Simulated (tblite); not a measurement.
**A workflow on C2H7NSn (SMILES [H]/N=[C](/C)[SnH3])**

Wanted: energy and forces (GFN2-xTB), then energy and forces (GFN2-xTB), then energy and forces (GFN2-xTB), then a structure relaxation (GFN2-xTB), then a geometry optimisation, then a geometry optimisation of C2H7NSn. The setting varied is the electronic temperature, fmax. 

The results are computed with tblite 0.8.0.

6 further runs of the same task are left out: 6 set aside as unsound or not needed.

## 1. The system as given

C2H7NSn: 11 atoms, total charge 0, spin state singlet. As SMILES, `[H]/N=[C](/C)[SnH3]`. Geometry: a GFN2-xTB relaxation, a rough one for these elements and not checked as a minimum.

Bond lengths: C1–C2 1.487 Å, C2–N3 1.241 Å, C2–Sn4 2.234 Å, C1–H5 1.088 Å, C1–H6 1.088 Å, C1–H7 1.086 Å, N3–H8 1.014 Å, Sn4–H9 1.686 Å, Sn4–H10 1.690 Å, Sn4–H11 1.687 Å. Some angles: C1–C2–N3 119.8°, C1–C2–Sn4 116.0°, N3–C2–Sn4 124.2°, C2–C1–H5 109.0°, C2–C1–H6 109.1°, C2–C1–H7 112.3°, C2–N3–H8 118.4°, C2–Sn4–H9 112.7°, C2–Sn4–H10 114.3°, C2–Sn4–H11 112.9°.

## 2. Energy and forces at GFN2-xTB (GBSA dmso, electronic temperature 50 K) (run 1)

geom.xyz

```xyz
11

C      0.004650     1.417630     0.832700
C     -0.304480    -0.021270     0.620120
N     -0.911640    -0.658200     1.495490
Sn     0.382020    -0.892870    -1.319380
H      0.607450     1.521600     1.732020
H     -0.924730     1.961580     0.991360
H      0.536090     1.854420    -0.007780
H     -1.112900    -1.637860     1.327310
H      1.429570    -2.198070    -1.112980
H      1.173400     0.203910    -2.333490
H     -0.879430    -1.550880    -2.225370
```

xtb_job.py

```python
"""GFN2-xTB energy and gradient"""
import json
import numpy as np
from tblite.interface import Calculator
from tblite.interface import symbols_to_numbers

symbols = list(map(str, np.loadtxt("geom.xyz", skiprows=2, usecols=0, dtype=str, ndmin=1)))
numbers = np.array(symbols_to_numbers(symbols))
positions = np.loadtxt("geom.xyz", skiprows=2, usecols=(1, 2, 3), ndmin=2) / 0.52917721

xtb = Calculator("GFN2-xTB", numbers, positions, charge=0, uhf=0)
xtb.set("temperature", 50 * 3.166811563e-6)
xtb.add("gbsa-solvation", "dmso")
sp = xtb.singlepoint()

print(f"total energy: {sp.get('energy') * 2625.4996:.8f} kJ/mol")
eps = np.atleast_2d(sp.get("orbital-energies")) * 27.211386
occ = np.atleast_2d(sp.get("orbital-occupations"))
filled = occ.sum(axis=0) if eps.shape[0] == 1 else occ[0]
homo = np.nonzero(filled > 0.5)[0].max()
print(f"HOMO {eps[0, homo]:.4f} eV")
if homo + 1 < eps.shape[1]:
    print(f"LUMO {eps[0, homo + 1]:.4f} eV, gap {eps[0, homo + 1] - eps[0, homo]:.4f} eV")
mu = sp.get("dipole") * 2.541746
print(f"Dipole moment: {np.linalg.norm(mu):.4f} D, components " + " ".join(f"{c:.4f}" for c in mu))
q = sp.get("charges")
g = sp.get("gradient")
print("atom     charge      dE/dx        dE/dy        dE/dz   (Eh/bohr)")
for i, s in enumerate(symbols):
    print(f"{s:<2}{i + 1:<3} {q[i]:9.4f} {g[i, 0]:12.7f} {g[i, 1]:12.7f} {g[i, 2]:12.7f}")
print(f"gradient norm {np.linalg.norm(g):.6f} Eh/bohr")
out = {k: np.asarray(sp.get(k)).tolist() for k in ("energy", "gradient", "charges", "dipole", "orbital-energies", "orbital-occupations")}
out.update(symbols=symbols, positions=(positions * 0.529177210903).tolist())
json.dump(out, open("results.json", "w"))
```

Run with:

```console
$ python xtb_job.py
```

Output:

```text
------------------------------------------------------------
  cycle        total energy    energy error   density error
------------------------------------------------------------
      1     -12.73644007471  -1.2882413E+01   2.8744765E-01
      2     -12.78713928540  -5.0699211E-02   1.0534152E-01
      3     -12.78738489151  -2.4560611E-04   8.5695577E-02
      4     -12.80725338769  -1.9868496E-02   2.7231566E-02
      5     -12.80911874062  -1.8653529E-03   1.2206911E-02
      6     -12.80911960030  -8.5968064E-07   7.5861800E-03
      7     -12.80920280406  -8.3203761E-05   3.4253342E-03
      8     -12.80921273651  -9.9324431E-06   1.4042972E-03
      9     -12.80921667660  -3.9400982E-06   5.8328951E-04
     10     -12.80921689854  -2.2193702E-07   1.6003208E-04
     11     -12.80921691758  -1.9036737E-08   1.2798516E-05
------------------------------------------------------------

 total:                                   0.007 sec
total energy: -33630.59389341 kJ/mol
HOMO -10.2396 eV
LUMO -6.9578 eV, gap 3.2818 eV
Dipole moment: 1.3176 D, components 0.0537 1.1740 0.5959
atom     charge      dE/dx        dE/dy        dE/dz   (Eh/bohr)
C 1     -0.1310   -0.0001726   -0.0008980    0.0004487
C 2      0.0940    0.0005572   -0.0016585   -0.0017324
N 3     -0.3126    0.0003025    0.0017906    0.0004319
Sn4      0.0285    0.0003469   -0.0008826   -0.0007454
H 5      0.0838    0.0000328    0.0001040   -0.0001319
H 6      0.0837   -0.0002704    0.0004609   -0.0000126
H 7      0.0558   -0.0000543    0.0001043    0.0002042
H 8      0.1845    0.0000236   -0.0004425   -0.0004753
H 9     -0.0316   -0.0007495    0.0009525    0.0003875
H 10    -0.0231   -0.0005110   -0.0001800    0.0007830
H 11    -0.0321    0.0004949    0.0006492    0.0008424
gradient norm 0.004091 Eh/bohr
```

Wall time 0.25 s (1 thread of Intel Xeon at 2.70GHz, shared host).

## 3. Energy and forces at GFN2-xTB (GBSA dmso) (run 2)

molecule.xyz

```xyz
11

C      0.004650     1.417630     0.832700
C     -0.304480    -0.021270     0.620120
N     -0.911640    -0.658200     1.495490
Sn     0.382020    -0.892870    -1.319380
H      0.607450     1.521600     1.732020
H     -0.924730     1.961580     0.991360
H      0.536090     1.854420    -0.007780
H     -1.112900    -1.637860     1.327310
H      1.429570    -2.198070    -1.112980
H      1.173400     0.203910    -2.333490
H     -0.879430    -1.550880    -2.225370
```

calc.py

```python
import json
import numpy as np
from tblite.interface import Calculator
from tblite.interface import symbols_to_numbers

symbols = list(map(str, np.loadtxt("molecule.xyz", skiprows=2, usecols=0, dtype=str, ndmin=1)))
numbers = np.array(symbols_to_numbers(symbols))
positions = np.loadtxt("molecule.xyz", skiprows=2, usecols=(1, 2, 3), ndmin=2) / 0.529177210903

xtb = Calculator("GFN2-xTB", numbers, positions, charge=0, uhf=0)
xtb.set("temperature", 300 * 3.166811563e-6)  # kelvin to hartree
xtb.add("gbsa-solvation", "dmso")
result = xtb.singlepoint()

print(f"Energy: {result.get('energy') * 627.5095:.8f} kcal/mol")
eps = np.atleast_2d(result.get("orbital-energies")) * 27.211386
occ = np.atleast_2d(result.get("orbital-occupations"))
filled = occ.sum(axis=0) if eps.shape[0] == 1 else occ[0]
homo = np.nonzero(filled > 0.5)[0].max()
print(f"HOMO {eps[0, homo]:.4f} eV")
if homo + 1 < eps.shape[1]:
    print(f"LUMO {eps[0, homo + 1]:.4f} eV, gap {eps[0, homo + 1] - eps[0, homo]:.4f} eV")
mu = result.get("dipole") * 2.541746
print(f"|mu|: {np.linalg.norm(mu):.4f} D, components " + " ".join(f"{c:.4f}" for c in mu))
q = result.get("charges")
g = result.get("gradient")
print("atom     charge      dE/dx        dE/dy        dE/dz   (Eh/bohr)")
for i, s in enumerate(symbols):
    print(f"{s:<2}{i + 1:<3} {q[i]:9.4f} {g[i, 0]:12.7f} {g[i, 1]:12.7f} {g[i, 2]:12.7f}")
print(f"gradient norm {np.linalg.norm(g):.6f} Eh/bohr")
out = {k: np.asarray(result.get(k)).tolist() for k in ("energy", "gradient", "charges", "dipole", "orbital-energies", "orbital-occupations")}
out.update(symbols=symbols, positions=(positions * 0.529177210903).tolist())
json.dump(out, open("results.json", "w"))
```

Run with:

```console
$ python calc.py
```

Output:

```text
------------------------------------------------------------
  cycle        total energy    energy error   density error
------------------------------------------------------------
      1     -12.73644007491  -1.2882413E+01   2.8744765E-01
      2     -12.78713928585  -5.0699211E-02   1.0534152E-01
      3     -12.78738489208  -2.4560623E-04   8.5695577E-02
      4     -12.80725338776  -1.9868496E-02   2.7231566E-02
      5     -12.80911874059  -1.8653528E-03   1.2206911E-02
      6     -12.80911960028  -8.5968464E-07   7.5861796E-03
      7     -12.80920280403  -8.3203755E-05   3.4253340E-03
      8     -12.80921273648  -9.9324427E-06   1.4042971E-03
      9     -12.80921667657  -3.9400979E-06   5.8328952E-04
     10     -12.80921689851  -2.2193696E-07   1.6003209E-04
     11     -12.80921691755  -1.9036749E-08   1.2798516E-05
------------------------------------------------------------

 total:                                   0.007 sec
Energy: -8037.90530332 kcal/mol
HOMO -10.2396 eV
LUMO -6.9578 eV, gap 3.2818 eV
|mu|: 1.3176 D, components 0.0537 1.1740 0.5959
atom     charge      dE/dx        dE/dy        dE/dz   (Eh/bohr)
C 1     -0.1310   -0.0001726   -0.0008980    0.0004487
C 2      0.0940    0.0005572   -0.0016585   -0.0017324
N 3     -0.3126    0.0003025    0.0017906    0.0004319
Sn4      0.0285    0.0003469   -0.0008826   -0.0007454
H 5      0.0838    0.0000328    0.0001040   -0.0001319
H 6      0.0837   -0.0002704    0.0004609   -0.0000126
H 7      0.0558   -0.0000543    0.0001043    0.0002042
H 8      0.1845    0.0000236   -0.0004425   -0.0004753
H 9     -0.0316   -0.0007495    0.0009525    0.0003875
H 10    -0.0231   -0.0005110   -0.0001800    0.0007830
H 11    -0.0321    0.0004949    0.0006492    0.0008424
gradient norm 0.004091 Eh/bohr
```

Wall time 0.25 s (1 thread of Intel Xeon at 2.70GHz, shared host).

Runs 3 to 5 aren't shown in full; the table further down has their settings and results.

## 4. A geometry optimisation at GFN2-xTB (GBSA dmso) (run 6)

start.xyz

```xyz
11

C      0.004650     1.417630     0.832700
C     -0.304480    -0.021270     0.620120
N     -0.911640    -0.658200     1.495490
Sn     0.382020    -0.892870    -1.319380
H      0.607450     1.521600     1.732020
H     -0.924730     1.961580     0.991360
H      0.536090     1.854420    -0.007780
H     -1.112900    -1.637860     1.327310
H      1.429570    -2.198070    -1.112980
H      1.173400     0.203910    -2.333490
H     -0.879430    -1.550880    -2.225370
```

xtb_job.py

```python
import json
import numpy as np
from ase.io import read
from tblite.ase import TBLite
from ase.units import Hartree
from ase.units import Debye
from ase.optimize import BFGS

mol = read("start.xyz")
start = mol.get_positions()

mol.calc = TBLite(method="GFN2-xTB", charge=0, solvation=("gbsa", "dmso"), verbosity=0)
opt = BFGS(mol, trajectory="opt.traj", logfile="-")
done = opt.run(fmax=0.005, steps=400)
print("converged:", done, "after", opt.nsteps, "steps")
print(f"E: {mol.get_potential_energy() / Hartree:.6f} Eh")
print(f"Dipole: {np.linalg.norm(mol.get_dipole_moment()) / Debye:.4f} D")
print("Charges:", np.round(mol.get_charges(), 4))
print("Final positions (angstrom):")
for a in mol:
    print(f"{a.symbol:<2} {a.x:12.6f} {a.y:12.6f} {a.z:12.6f}")
print(f"largest displacement {np.linalg.norm(mol.positions - start, axis=1).max():.4f} angstrom")
json.dump(dict(energy=mol.get_potential_energy(), forces=mol.get_forces().tolist(), dipole=mol.get_dipole_moment().tolist(), charges=mol.get_charges().tolist(),
               symbols=mol.get_chemical_symbols(), start=start.tolist(), final=mol.positions.tolist(), success=bool(done)), open("results.json", "w"))
```

Run with:

```console
$ python xtb_job.py
```

Output:

```text
Step     Time          Energy          fmax
BFGS:    0 hh:mm:ss     -348.556546        0.126608
BFGS:    1 hh:mm:ss     -348.557044        0.096922
BFGS:    2 hh:mm:ss     -348.557754        0.109578
BFGS:    3 hh:mm:ss     -348.558055        0.092581
BFGS:    4 hh:mm:ss     -348.558301        0.051895
BFGS:    5 hh:mm:ss     -348.558580        0.044265
BFGS:    6 hh:mm:ss     -348.558787        0.048236
BFGS:    7 hh:mm:ss     -348.559047        0.048512
BFGS:    8 hh:mm:ss     -348.559230        0.035750
BFGS:    9 hh:mm:ss     -348.559351        0.029924
BFGS:   10 hh:mm:ss     -348.559442        0.023316
BFGS:   11 hh:mm:ss     -348.559536        0.031132
BFGS:   12 hh:mm:ss     -348.559615        0.027780
BFGS:   13 hh:mm:ss     -348.559664        0.018828
BFGS:   14 hh:mm:ss     -348.559695        0.015205
BFGS:   15 hh:mm:ss     -348.559727        0.017140
BFGS:   16 hh:mm:ss     -348.559758        0.017320
BFGS:   17 hh:mm:ss     -348.559779        0.011632
BFGS:   18 hh:mm:ss     -348.559791        0.008449
BFGS:   19 hh:mm:ss     -348.559799        0.007566
BFGS:   20 hh:mm:ss     -348.559807        0.007507
BFGS:   21 hh:mm:ss     -348.559813        0.007272
BFGS:   22 hh:mm:ss     -348.559816        0.007004
BFGS:   23 hh:mm:ss     -348.559819        0.004911
converged: True after 23 steps
E: -12.809337 Eh
Dipole: 1.6991 D
Charges: [-0.1319  0.0961 -0.3059  0.0367  0.0871  0.0871  0.0589  0.1901 -0.0434
 -0.0324 -0.0425]
Final positions (angstrom):
C      0.002628     1.424193     0.841276
C     -0.311960    -0.013248     0.639708
N     -0.915245    -0.659162     1.507485
Sn     0.379725    -0.889199    -1.319872
H      0.608111     1.530613     1.738970
H     -0.925701     1.969412     0.998725
H      0.532972     1.852130    -0.004452
H     -1.117911    -1.637766     1.344061
H      1.437774    -2.206283    -1.139359
H      1.182017     0.193938    -2.358108
H     -0.872409    -1.564638    -2.248434
largest displacement 0.0288 angstrom
```

Run time: 1.4 s. Hardware: 1 thread of Intel Xeon at 2.70GHz, shared host.

Step by step:

```
step  energy from the first frame kept (eV)  largest force (eV/Å)
   0                                 0.0000                0.1266
   1                                -0.0005                0.0969
   2                                -0.0012                0.1096
   3                                -0.0015                0.0926
   4                                -0.0018                0.0519
   5                                -0.0020                0.0443
   6                                -0.0022                0.0482
   7                                -0.0025                0.0485
   8                                -0.0027                0.0358
   9                                -0.0028                0.0299
  10                                -0.0029                0.0233
  11                                -0.0030                0.0311
  12                                -0.0031                0.0278
  13                                -0.0031                0.0188
  14                                -0.0031                0.0152
  15                                -0.0032                0.0171
  16                                -0.0032                0.0173
  17                                -0.0032                0.0116
  18                                -0.0032                0.0084
  19                                -0.0033                0.0076
  20                                -0.0033                0.0075
  21                                -0.0033                0.0073
  22                                -0.0033                0.0070
  23                                -0.0033                0.0049
```

After the run. Bond lengths: C1–C2 1.485 Å, C2–N3 1.239 Å, C2–Sn4 2.255 Å, C1–H5 1.088 Å, C1–H6 1.088 Å, C1–H7 1.086 Å, N3–H8 1.013 Å, Sn4–H9 1.699 Å, Sn4–H10 1.701 Å, Sn4–H11 1.699 Å. Some angles: C1–C2–N3 120.8°, C1–C2–Sn4 115.4°, N3–C2–Sn4 123.8°, C2–C1–H5 108.9°, C2–C1–H6 108.9°, C2–C1–H7 112.3°, C2–N3–H8 119.2°, C2–Sn4–H9 113.6°, C2–Sn4–H10 115.3°, C2–Sn4–H11 113.8°.

## 5. The series

```
run                                                level  electronic temperature   fmax  energy (Eh)  dipole moment (D)  wall time
  1    GFN2-xTB (GBSA dmso, electronic temperature 50 K)                      50      –   -12.809217               1.32     0.25 s
  2                                 GFN2-xTB (GBSA dmso)                     300      –   -12.809217               1.32     0.25 s
  3  GFN2-xTB (GBSA dmso, electronic temperature 1000 K)                    1000      –   -12.809217               1.32     0.25 s
  4                                 GFN2-xTB (GBSA dmso)                       –   0.05   -12.809292               1.54      1.2 s
  5                                 GFN2-xTB (GBSA dmso)                       –   0.02   -12.809331               1.68      1.3 s
  6                                 GFN2-xTB (GBSA dmso)                       –  0.005   -12.809337               1.70      1.4 s
```

## 6. Results

| quantity | value |
| --- | --- |
| run 6, GFN2-xTB: total energy at the end | -12.80934 Eh |
| run 6, GFN2-xTB: dipole moment | 1.70 D |

In words: Over the runs the total energy spans 0.003 eV. All runs together took 4.7 s, the longest 1.4 s.
